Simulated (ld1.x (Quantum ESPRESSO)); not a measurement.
# A TM potential for Sn, from input to tests

Aim: build the potential from the settings below, then test how well it stands in for the atom: other configurations, scattering, ghost states and the plane-wave cutoff that it needs.

The numbers are computed with ld1.x (Quantum ESPRESSO) 7.5 (PBEsol, scalar-relativistic, spin-unpolarised reference atom).

## 1. The atom and the settings

The settings as typed:

| Quantity | Value |
| --- | --- |
| element | tin (Sn, Z = 50) |
| type | norm-conserving Troullier–Martins (Kleinman–Bylander form) |
| frozen core | [Kr] 4d10 |
| valence charge | 4 |
| reference configuration | 5s2 5p1.5 (charge +0.5) |
| partial waves | 5s (bound): rc 1.65 bohr; 5d channel at 0.45 Ry: rc 2.00 bohr; 5p (bound): rc 2.65 bohr |
| local potential | the p channel |
| core correction | Bessel-smoothed model core, default radius (core density twice the valence density) |

The nodes and maxima of the atom's own shells, from an earlier all-electron run, set the scale for the radii.

All-electron outer shells of the reference configuration (PBEsol, scalar-relativistic, ld1.x):

| shell | level (eV) | outermost node (bohr) | outermost maximum (bohr) |
| --- | --- | --- | --- |
| 4d | -29.58 | 0.39 | 0.88 |
| 5s | -14.08 | 0.98 | 1.99 |
| 5p | -6.85 | 1.09 | 2.49 |
| 5d | -0.90 | 1.46 | 5.83 |

## 2. Generating the potential

File Sn.in:

```
 &input
   title='Sn', zed=50., rel=1, dft='PBESOL', iswitch=3,
   config='[Kr] 4d10 5s2 5p1.5 5d-2',
   nld=3, rlderiv=2.90, eminld=-3.0, emaxld=5.0, deld=0.02
 /
 &inputp
   pseudotype=2, tm=.true., lloc=1,
   nlcc=.true., new_core_ps=.true.,
   file_pseudopw='Sn.UPF', file_wfcaegen='ae.wfc', file_wfcncgen='nc.wfc', file_beta='beta', file_chi='chi'
 /
3
5S  1  0   2.00   0.00  1.65  1.65  0.0
5D  3  2  -2.00   0.45  2.00  2.00  0.0
5P  2  1   1.50   0.00  2.65  2.65  0.0
 &test
   configts(1)='5s2 5p1.5'
 /
```

Started as:

```console
$ ld1.x < Sn.in > Sn.out
```

The output, Sn.out (without the banner and most projector matrices):

```text
     Program LD1 v.7.5
     --------------------------- All-electron run ----------------------------

     Sn
     scalar relativistic calculation

     atomic number is 50.00
     dft =PBESOL   lsd =0 sic =0 latt =0  beta=0.20 tr2=1.0E-14
     Exchange-correlation= PBESOL
                           (   1   4  10   8   0   0   0)
     mesh =1243 r(mesh) = 100.78374 a.u. xmin = -7.00 dx = 0.01250
     1 Ry =  13.60569312 eV, c = 137.03599908

     n l     nl                  e(Ry)          e(Ha)          e(eV)
     1 0     1S 1( 2.00)     -2131.6673     -1065.8336    -29002.8111
     2 0     2S 1( 2.00)      -322.0606      -161.0303     -4381.8572
     2 1     2P 1( 6.00)      -289.1918      -144.5959     -3934.6546
     3 0     3S 1( 2.00)       -62.3556       -31.1778      -848.3916
     3 1     3P 1( 6.00)       -51.6164       -25.8082      -702.2774
     4 0     4S 1( 2.00)       -10.1087        -5.0544      -137.5363
     4 1     4P 1( 6.00)        -6.8616        -3.4308       -93.3563
     3 2     3D 1(10.00)       -35.0724       -17.5362      -477.1846
     4 2     4D 1(10.00)        -2.1738        -1.0869       -29.5765
     5 0     5S 1( 2.00)        -1.0352        -0.5176       -14.0848
     5 1     5P 1( 1.50)        -0.5036        -0.2518        -6.8514

     final scf error:  9.6E-15 reached in  25 iterations

     Etot =  -12348.715617 Ry,   -6174.357808 Ha, -168012.835147 eV

     Ekin =   12892.257270 Ry,    6446.128635 Ha,  175408.096074 eV
     Encl =  -29854.110539 Ry,  -14927.055269 Ha, -406185.866451 eV
     Eh   =    4936.920678 Ry,    2468.460339 Ha,   67170.227713 eV
     Exc  =    -323.783026 Ry,    -161.891513 Ha,   -4405.292484 eV

     normalization and overlap integrals

     s(1S/1S) =  1.000000  <r> =   0.0291  <r2> =    0.0011  r(max) =   0.0188
     s(2S/2S) =  1.000000  <r> =   0.1256  <r2> =    0.0186  r(max) =   0.1068
     s(2P/2P) =  1.000000  <r> =   0.1096  <r2> =    0.0147  r(max) =   0.0853
     s(3S/3S) =  1.000000  <r> =   0.3396  <r2> =    0.1318  r(max) =   0.3090
     s(3P/3P) =  1.000000  <r> =   0.3379  <r2> =    0.1325  r(max) =   0.3013
     s(4S/4S) =  1.000000  <r> =   0.8186  <r2> =    0.7584  r(max) =   0.7412
     s(4P/4P) =  1.000000  <r> =   0.8859  <r2> =    0.8974  r(max) =   0.7890
     s(3D/3D) =  1.000000  <r> =   0.3147  <r2> =    0.1176  r(max) =   0.2498
     s(4D/4D) =  1.000000  <r> =   1.0989  <r2> =    1.4372  r(max) =   0.8829
     s(5S/5S) =  1.000000  <r> =   2.3481  <r2> =    6.2732  r(max) =   1.9897
     s(5P/5P) =  1.000000  <r> =   3.0352  <r2> =   10.6380  r(max) =   2.4917

     ------------------------ End of All-electron run ------------------------

     --------------------- Generating NC pseudopotential ---------------------

      Generating local pot.: lloc=1, matching radius rcloc =   2.6500

      Computing core charge for nlcc:

       r > 1.76 : true rho core
      Core charge pseudized with two Bessel functions
      Integrated core pseudo-charge :  12.83

      Wfc   5S  rcut= 1.670  Using Troullier-Martins method

      Wfc   5D  rcut= 1.990  Using Troullier-Martins method

     ------------------- End of pseudopotential generation -------------------

     [... the all-electron block is printed once more ...]


     Computing logarithmic derivative in   2.91318
     Computing logarithmic derivative in   2.91318
     Computing the partial wave expansion
     R is outside the sphere for l=    0 j= 0.00
       no projector for channel:   1
     R is outside the sphere for l=    2 j= 0.00

     ---------------------- Testing the pseudopotential ----------------------

     Sn
     scalar relativistic calculation

     atomic number is 50.00   valence charge is  4.00
     dft =PBESOL   lsd =0 sic =0 latt =0  beta=0.20 tr2=1.0E-14
     mesh =1243 r(mesh) = 100.78374 xmin = -7.00 dx = 0.01250

     n l     nl             e AE (Ry)        e PS (Ry)    De AE-PS (Ry)
     1 0     5S   1( 2.00)       -1.03521       -1.03521       -0.00000
     2 1     5P   1( 1.50)       -0.50357       -0.50357        0.00000

     eps = 1.9E-15  iter =  9

     Etot =  -12348.715617 Ry,   -6174.357808 Ha, -168012.835147 eV
     Etotps =   -26.035172 Ry,     -13.017586 Ha,    -354.226556 eV

     Ekin =       1.937171 Ry,       0.968585 Ha,      26.356551 eV
     Encl =     -10.306811 Ry,      -5.153405 Ha,    -140.231302 eV
     Ehrt =       4.188028 Ry,       2.094014 Ha,      56.981026 eV
     Ecxc =     -21.608844 Ry,     -10.804422 Ha,    -294.003300 eV
     (Ecc =     -19.323779 Ry,      -9.661889 Ha,    -262.913402 eV)
     Epseu=      -0.244716 Ry,      -0.122358 Ha,      -3.329531 eV

     ---------------------- End of pseudopotential test ----------------------
```

Run time: 1.4 s. Hardware: 1 thread of Neoverse-V1, shared host. (Generation and the later configuration tests together.)

Partial waves on a coarse radial grid (AE all-electron, PS pseudo):

```
r (bohr)    5p AE   5p PS    5s AE   5s PS
   0.132   0.0092  0.0029  -0.0454  0.0370
   0.265   0.1679  0.0119   0.2307  0.0736
   0.398  -0.0061  0.0269  -0.0211  0.1087
   0.530  -0.1960  0.0480  -0.2873  0.1422
   0.663  -0.2735  0.0758  -0.3584  0.1757
   0.795  -0.2436  0.1099  -0.2636  0.2116
   0.928  -0.1483  0.1511  -0.0841  0.2553
   1.060  -0.0258  0.1984   0.1144  0.3118
   1.193   0.1018  0.2519   0.2989  0.3864
   1.325   0.2197  0.3094   0.4508  0.4765
   1.458   0.3235  0.3696   0.5683  0.5716
   1.590   0.4098  0.4289   0.6513  0.6514
   1.723   0.4800  0.4848   0.7052  0.7052
   1.855   0.5343  0.5335   0.7344  0.7344
   1.988   0.5752  0.5734   0.7440  0.7440
   2.120   0.6036  0.6025   0.7382  0.7382
   2.252   0.6218  0.6214   0.7208  0.7208
   2.385   0.6311  0.6310   0.6947  0.6947
   2.518   0.6329  0.6329   0.6625  0.6625
   2.650   0.6286  0.6286   0.6265  0.6265
   2.782   0.6191  0.6191   0.5882  0.5882
   2.915   0.6055  0.6055   0.5484  0.5484
   3.048   0.5886  0.5886   0.5086  0.5086
   3.180   0.5692  0.5692   0.4697  0.4697
   3.312   0.5480  0.5480   0.4319  0.4319
   3.445   0.5253  0.5253   0.3954  0.3954
```

## 3. Configuration tests

File Sn.test.in:

```
 &input
   title='Sn', zed=50., rel=1, dft='PBESOL', iswitch=2,
   config='[Kr] 4d10 5s2 5p1.5 5d-2'
 /
 &test
   file_pseudo='Sn.UPF', nconf=8,
   configts(1)='5s2 5p1.5',
   configts(2)='5s2 5p2',
   configts(3)='5s2 5p1',
   configts(4)='5s2 5p0',
   configts(5)='5s0 5p4',
   configts(6)='5s2 5p2.3',
   configts(7)='5s1 5p2',
   configts(8)='5s1 5p0'
 /
```

Started as:

```console
$ ld1.x < Sn.test.in > Sn.test.out
```

Sn.test.out, the pseudopotential blocks:

```text
     ---------------------- Testing the pseudopotential ----------------------

     Sn
     scalar relativistic calculation

     atomic number is 50.00   valence charge is  4.00
     dft =PBESOL   lsd =0 sic =0 latt =0  beta=0.20 tr2=1.0E-14
     mesh =1243 r(mesh) = 100.78374 xmin = -7.00 dx = 0.01250

     n l     nl             e AE (Ry)        e PS (Ry)    De AE-PS (Ry)
     1 0     5S   1( 2.00)       -1.03521       -1.03521       -0.00000
     2 1     5P   1( 1.50)       -0.50357       -0.50357        0.00000

     eps = 1.8E-15  iter =  9

     Etot =  -12348.715617 Ry,   -6174.357808 Ha, -168012.835147 eV
     Etotps =   -26.035172 Ry,     -13.017586 Ha,    -354.226555 eV

     Ekin =       1.937171 Ry,       0.968585 Ha,      26.356551 eV
     Encl =     -10.306811 Ry,      -5.153405 Ha,    -140.231302 eV
     Ehrt =       4.188028 Ry,       2.094014 Ha,      56.981026 eV
     Ecxc =     -21.608844 Ry,     -10.804422 Ha,    -294.003300 eV
     (Ecc =     -19.323779 Ry,      -9.661889 Ha,    -262.913402 eV)
     Epseu=      -0.244716 Ry,      -0.122358 Ha,      -3.329531 eV

     ---------------------- End of pseudopotential test ----------------------

     ---------------------- Testing the pseudopotential ----------------------

     Sn
     [...]
     n l     nl             e AE (Ry)        e PS (Ry)    De AE-PS (Ry)
     1 0     5S   1( 2.00)       -0.77871       -0.77831       -0.00040
     2 1     5P   1( 2.00)       -0.27257       -0.27242       -0.00014

     eps = 2.9E-15  iter = 11

     Etot =  -12348.908598 Ry,   -6174.454299 Ha, -168015.460794 eV
     Etotps =   -26.228146 Ry,     -13.114073 Ha,    -356.852104 eV
     dEtot_ae =      -0.192982 Ry
     dEtot_ps =      -0.192974 Ry,   Delta E=      -0.000007 Ry

     [...]
     ---------------------- End of pseudopotential test ----------------------

     ---------------------- Testing the pseudopotential ----------------------

     Sn
     [...]
     n l     nl             e AE (Ry)        e PS (Ry)    De AE-PS (Ry)
     1 0     5S   1( 2.00)       -1.31446       -1.31565        0.00120
     2 1     5P   1( 1.00)       -0.75583       -0.75655        0.00071

     eps = 2.4E-17  iter =  8

     Etot =  -12348.401615 Ry,   -6174.200807 Ha, -168008.562931 eV
     Etotps =   -25.720952 Ry,     -12.860476 Ha,    -349.951378 eV
     dEtot_ae =       0.314002 Ry
     dEtot_ps =       0.314220 Ry,   Delta E=      -0.000218 Ry

     [...]
     ---------------------- End of pseudopotential test ----------------------

     ---------------------- Testing the pseudopotential ----------------------

     Sn
     [...]
     n l     nl             e AE (Ry)        e PS (Ry)    De AE-PS (Ry)
     1 0     5S   1( 2.00)       -1.92269       -1.93044        0.00775  !
     2 1     5P   1( 0.00)       -1.30750       -1.31304        0.00554  !

     eps = 4.4E-17  iter =  7

     Etot =  -12347.374720 Ry,   -6173.687360 Ha, -167994.591314 eV
     Etotps =   -24.691172 Ry,     -12.345586 Ha,    -335.940507 eV
     dEtot_ae =       1.340897 Ry
     dEtot_ps =       1.344000 Ry,   Delta E=      -0.003103 Ry

     [...]
     ---------------------- End of pseudopotential test ----------------------

     ---------------------- Testing the pseudopotential ----------------------

     Sn
     [...]
     n l     nl             e AE (Ry)        e PS (Ry)    De AE-PS (Ry)
     1 0     5S   1( 0.00)       -0.90030       -0.90603        0.00573  !
     2 1     5P   1( 4.00)       -0.36025       -0.36123        0.00098

     eps = 2.8E-15  iter =  7

     Etot =  -12347.861455 Ry,   -6173.930728 Ha, -168001.213682 eV
     Etotps =   -25.176724 Ry,     -12.588362 Ha,    -342.546785 eV
     dEtot_ae =       0.854162 Ry
     dEtot_ps =       0.858447 Ry,   Delta E=      -0.004285 Ry

     [...]
     ---------------------- End of pseudopotential test ----------------------

     ---------------------- Testing the pseudopotential ----------------------

     Sn
     [...]
     n l     nl             e AE (Ry)        e PS (Ry)    De AE-PS (Ry)
     1 0     5S   1( 2.00)       -0.63908       -0.63867       -0.00041
     2 1     5P   1( 2.30)       -0.14707       -0.14697       -0.00009

     eps = 5.3E-15  iter = 14

     Etot =  -12348.971244 Ry,   -6174.485622 Ha, -168016.313129 eV
     Etotps =   -26.290770 Ry,     -13.145385 Ha,    -357.704155 eV
     dEtot_ae =      -0.255627 Ry
     dEtot_ps =      -0.255599 Ry,   Delta E=      -0.000028 Ry

     [...]
     ---------------------- End of pseudopotential test ----------------------

     ---------------------- Testing the pseudopotential ----------------------

     Sn
     [...]
     n l     nl             e AE (Ry)        e PS (Ry)    De AE-PS (Ry)
     1 0     5S   1( 1.00)       -1.37992       -1.38510        0.00518  !
     2 1     5P   1( 2.00)       -0.80856       -0.81067        0.00210

     eps = 8.7E-17  iter =  8

     Etot =  -12347.836621 Ry,   -6173.918311 Ha, -168000.875800 eV
     Etotps =   -25.154172 Ry,     -12.577086 Ha,    -342.239949 eV
     dEtot_ae =       0.878996 Ry
     dEtot_ps =       0.880999 Ry,   Delta E=      -0.002004 Ry

     [...]
     ---------------------- End of pseudopotential test ----------------------

     ---------------------- Testing the pseudopotential ----------------------

     Sn
     [...]
     n l     nl             e AE (Ry)        e PS (Ry)    De AE-PS (Ry)
     1 0     5S   1( 1.00)       -2.64305       -2.67437        0.03133  !
     2 1     5P   1( 0.00)       -1.96311       -1.98562        0.02251  !

     eps = 8.0E-15  iter =  5

     Etot =  -12345.095215 Ry,   -6172.547608 Ha, -167963.577076 eV
     Etotps =   -22.393195 Ry,     -11.196597 Ha,    -304.674935 eV
     dEtot_ae =       3.620401 Ry
     dEtot_ps =       3.641977 Ry,   Delta E=      -0.021576 Ry

     [...]
     ---------------------- End of pseudopotential test ----------------------
```

Energies count from the reference configuration 5s2 5p1.5; the error is all-electron less pseudo.

| valence configuration | charge | ΔE all-electron (eV) | error AE − PS (meV) |
| --- | --- | --- | --- |
| 5s2 5p2 | 0 | -2.626 | -0.1 |
| 5s2 5p1 | +1 | 4.272 | -3.0 |
| 5s2 5p0 | +2 | 18.244 | -42 |
| 5s0 5p4 | 0 | 11.621 | -58 |
| 5s2 5p2.3 | -0.3 | -3.478 | -0.4 |
| 5s1 5p2 | +1 | 11.959 | -27 |
| 5s1 5p0 | +3 | 49.258 | -294 |

## 4. Scattering by logarithmic derivatives

Taken from the files of the generation run. The phase is arctan(r·u′/u) with u = r·R, unwrapped, with energies in Ry. A pole is an energy at which the radial function vanishes at the test radius. The pseudo phase is shifted by a multiple of π to meet the all-electron one at the reference energy. Levels narrower than the energy grid can be missing from the poles. The last column is the largest difference on the grid between −1 and +1 Ry.

```tsv
channel	radius (bohr)	reference (Ry)	poles AE	poles PS	window around the reference with phases within 0.05 rad (Ry)	largest difference near zero (rad)
s	2.91	-1.04	-0.23	-0.27, 2.98	below 0.7	0.066
p	2.91	-0.50	0.84	0.80	below 2.2	0.007
d	2.91	0.45	-2.14, 2.77	-2.92, 2.61	-1.9 to 3.8	0.007
```

Phases (rad) along the scan:

```csv
E (Ry),s AE,s PS,p AE,p PS
-3.00,1.304,1.303,1.332,1.332
-2.52,1.248,1.246,1.298,1.297
-2.04,1.133,1.130,1.244,1.243
-1.56,0.742,0.735,1.144,1.142
-1.08,-0.902,-0.902,0.886,0.884
-0.60,-1.448,-1.451,-0.167,-0.168
-0.12,-1.597,-1.607,-1.202,-1.203
0.36,-1.682,-1.706,-1.461,-1.465
0.84,-1.757,-1.823,-1.571,-1.578
1.32,-1.851,-2.110,-1.644,-1.656
1.80,-2.016,-3.759,-1.708,-1.732
2.28,-2.444,-4.507,-1.784,-1.837
2.76,-3.577,-4.669,-1.903,-2.061
3.24,-4.237,-4.755,-2.167,-2.918
3.72,-4.452,-4.830,-3.043,-4.145
4.20,-4.552,-4.923,-4.081,-4.457
4.68,-4.611,-5.093,-4.397,-4.574
```

## 5. Cutoff and ghost test in a Bessel basis

This step uses the generator's waves and projectors in a separate script. Basis: spherical Bessel functions vanishing at 20 bohr, q² up to the cutoff; potential fixed at the reference.

All-electron valence levels (Ry): 5s -1.0352, 5p -0.5036. The lowest levels of each channel (Ry) by cutoff; the last column sums, over occupied levels, occupation times the distance from the level at 400 Ry. A positive value is a state of the box, at any cutoff.

```csv
cutoff (Ry),s #1,d #1,p #1,f #1,Σ f·Δε (mRy)
8,-1.0086,-0.0848,-0.4983,0.0292,61.2
12,-1.0110,-0.0856,-0.5029,0.0292,49.6
15,-1.0133,-0.0861,-0.5033,0.0292,44.4
21,-1.0261,-0.0878,-0.5034,0.0292,18.6
30,-1.0319,-0.0909,-0.5036,0.0292,6.6
35,-1.0321,-0.0952,-0.5036,0.0292,6.3
45,-1.0333,-0.1220,-0.5036,0.0292,3.8
55,-1.0347,-0.5082,-0.5036,0.0292,1.1
60,-1.0348,-0.9766,-0.5036,0.0292,0.9
80,-1.0349,-2.4552,-0.5036,0.0292,0.6
400,-1.0352,-2.9418,-0.5036,0.0292,0.0
```

The sum stays within 10 mRy from 30 Ry and within 1 mRy from 60 Ry. The sum leaves out empty levels, which can need more. Ghost test: ghost state, bound below the all-electron valence or empty levels of the same l: d at -40.0 eV.

## 6. Results

```
                                                quantity                  value
               cutoffs for 10 and 1 mRy, occupied levels        30 Ry and 60 Ry
                                            bound ghosts         d at -40.03 eV
                            largest test error (AE − PS)  -294 meV, for 5s1 5p0
largest phase difference near zero energy, channels read              0.066 rad
```

What this shows: It has a bound ghost (d), a state that the atom doesn't have, and that rules the file out. The worst unpolarised test, 5s1 5p0, is off by 294 meV on 49.3 eV; by total energies transferability rates as poor. That test lies far up in energy; among those under 40 eV, nearer to bonding, the largest error is 58 meV. It counts as soft on the atom at that tolerance, with 30 Ry needed at the looser tolerance. The slowest level is 5s: taken alone it needs 50 Ry to come within 1 mRy, against 12 Ry for 5p. Of the channels read, s scatters worst near zero energy, by up to 0.07 rad. All of this concerns the isolated atom, not yet a solid.
